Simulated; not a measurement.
**Molecular dynamics of V$_{2}$Cu$_{5}$Te$_{6}$Se$_{2}$, charge -1**

input.yaml

```yaml
crystal:
  lattice:
    - [-4.123397, -2.380645, 6.907953]
    - [4.123397, -2.380645, 6.907953]
    - [0.0, 4.761289, 6.907953]
  atoms:
    - { symbol: V, position: [-0.0170504, 0.01964925, -0.00045147] }
    - { symbol: Cu, position: [0.75584024, 0.18928309, 0.30964039] }
    - { symbol: Cu, position: [0.30329505, 0.70874989, 0.21618611] }
    - { symbol: Cu, position: [0.21637395, 0.2937774, 0.77054057] }
    - { symbol: Te, position: [0.04329158, 0.24031206, 0.63917513] }
    - { symbol: Te, position: [0.14628823, 0.66086101, 0.05682859] }
    - { symbol: Te, position: [0.60585624, 0.08915605, 0.19038868] }
    - { symbol: Se, position: [0.11120208, 0.09094456, 0.12060425] }
    - { symbol: V, position: [0.52485381, 0.48216556, 0.48683465] }
    - { symbol: Cu, position: [0.70706424, 0.22471696, 0.79500624] }
    - { symbol: Cu, position: [0.76256315, 0.73447006, 0.22938054] }
    - { symbol: Te, position: [0.69248208, 0.56211532, 0.12229096] }
    - { symbol: Te, position: [0.60116656, 0.10788793, 0.67505019] }
    - { symbol: Te, position: [0.16374988, 0.67949898, 0.56932744] }
    - { symbol: Se, position: [0.63032965, 0.59714204, 0.58104006] }
total_charge: -1
basis:
  ecutwfc: 420.0
kpoints:
  mp_grid: { grid: [1, 1, 1] }
hamiltonian:
  xc: pbe
scf:
  occupations: { method: fermi_dirac, width: 0.05 }
  lower_state_search: "off"
md:
  timestep: 3
  n_steps: 150
  ensemble: nvt_nose_hoover
  temperature: 650.0
  initial_velocities: maxwell_boltzmann
  seed: 409154
  nose_hoover: { tau: 100.0, chain_length: 3 }
```

Run as:

```bash
$ dft run input.yaml --threads 1 --pin off --max-ram 3072MiB --backend cpu --events-out ev --progress --plain --runs-dir out
```

It goes on from the last frame of an earlier run, with new velocities.

Output, in part (step lines):

```
md step     0: t =     0.00 fs  T =   650.0 K  F+E_penalty+E_count = -91760.04984591 eV  E_kin = 1.176266 eV  conserved = -91758.87357992 eV  (20 SCF iters)
md step     1: t =     3.00 fs  T =   657.8 K  F+E_penalty+E_count = -91760.06399627 eV  E_kin = 1.190370 eV  conserved = -91758.87362327 eV  (14 SCF iters)
md step     2: t =     6.00 fs  T =   662.3 K  F+E_penalty+E_count = -91760.07213067 eV  E_kin = 1.198443 eV  conserved = -91758.87365724 eV  (13 SCF iters)
md step     3: t =     9.00 fs  T =   663.0 K  F+E_penalty+E_count = -91760.07361549 eV  E_kin = 1.199848 eV  conserved = -91758.87366982 eV  (12 SCF iters)
md step     4: t =    12.00 fs  T =   660.0 K  F+E_penalty+E_count = -91760.06816564 eV  E_kin = 1.194314 eV  conserved = -91758.87364486 eV  (12 SCF iters)
md step     5: t =    15.00 fs  T =   653.3 K  F+E_penalty+E_count = -91760.05606784 eV  E_kin = 1.182149 eV  conserved = -91758.87357266 eV  (7 SCF iters)
md step     6: t =    18.00 fs  T =   643.4 K  F+E_penalty+E_count = -91760.03832598 eV  E_kin = 1.164377 eV  conserved = -91758.87345506 eV  (5 SCF iters)
md step     7: t =    21.00 fs  T =   631.5 K  F+E_penalty+E_count = -91760.01663263 eV  E_kin = 1.142707 eV  conserved = -91758.87330657 eV  (6 SCF iters)
[... lines left out ...]
md step   150: t =   450.00 fs  T =   562.2 K  F+E_penalty+E_count = -91758.88240552 eV  E_kin = 1.017310 eV  conserved = -91758.87154215 eV  (15 SCF iters)
```

The steps, from the saved trajectory:

```tsv
time (fs)	T (K)	potential energy less start (eV)	conserved less start (meV/atom)
0.0	650	0.000	0.00
15.0	653	-0.006	0.00
30.0	595	0.100	0.04
45.0	565	0.157	0.02
60.0	512	0.263	0.01
75.0	407	0.471	0.06
90.0	389	0.533	0.07
105.0	487	0.407	0.02
120.0	575	0.333	0.03
135.0	644	0.320	0.05
150.0	698	0.346	0.00
165.0	630	0.581	0.08
180.0	609	0.704	0.12
195.0	732	0.555	0.03
210.0	755	0.572	0.05
225.0	689	0.726	0.12
240.0	692	0.742	0.09
255.0	704	0.734	0.09
270.0	701	0.746	0.10
285.0	706	0.739	0.09
300.0	695	0.756	0.08
315.0	640	0.848	0.06
330.0	513	1.075	0.08
345.0	423	1.243	0.14
360.0	517	1.089	0.08
375.0	669	0.846	0.04
390.0	744	0.748	0.08
405.0	775	0.725	0.07
420.0	741	0.811	0.08
435.0	648	0.996	0.11
450.0	562	1.167	0.14
```

All steps were run. The conserved energy stayed within 0.14 meV per atom of its start (net change 0.14 meV per atom), so the integration is sound. A run of 0.45 ps of so small a system gives no equilibrium averages. Limits of this set-up: coarse k mesh, magnetic elements without spin, charged cell in a uniform background, uncorrected.

Mean squared displacements from the first frame to the last, about the centre of mass: V 0.12 Å², Cu 0.48 Å², Te 0.31 Å², Se 0.23 Å².

Last frame:

```xyz
15
Lattice="-4.1234 -2.3806 6.9080 4.1234 -2.3806 6.9080 0.0000 4.7613 6.9080" Properties=species:S:1:pos:R:3
V 0.041 0.412 0.154
Cu -2.049 -0.691 8.209
Cu 2.196 -1.406 8.993
Cu 0.616 1.473 8.413
Te 0.466 2.861 6.196
Te 1.812 -1.758 6.484
Te -2.297 -0.684 5.366
Se 0.414 0.081 2.455
V -0.109 -0.217 10.452
Cu -1.927 1.683 11.917
Cu -0.663 -2.444 11.963
Te -0.487 -2.660 9.437
Te -1.833 1.635 9.333
Te 2.305 0.579 10.306
Se -0.474 0.012 12.651
```

Run time: 10 min on 1 thread of Arm Neoverse V2 (shared host), peak memory 0.64 GiB.
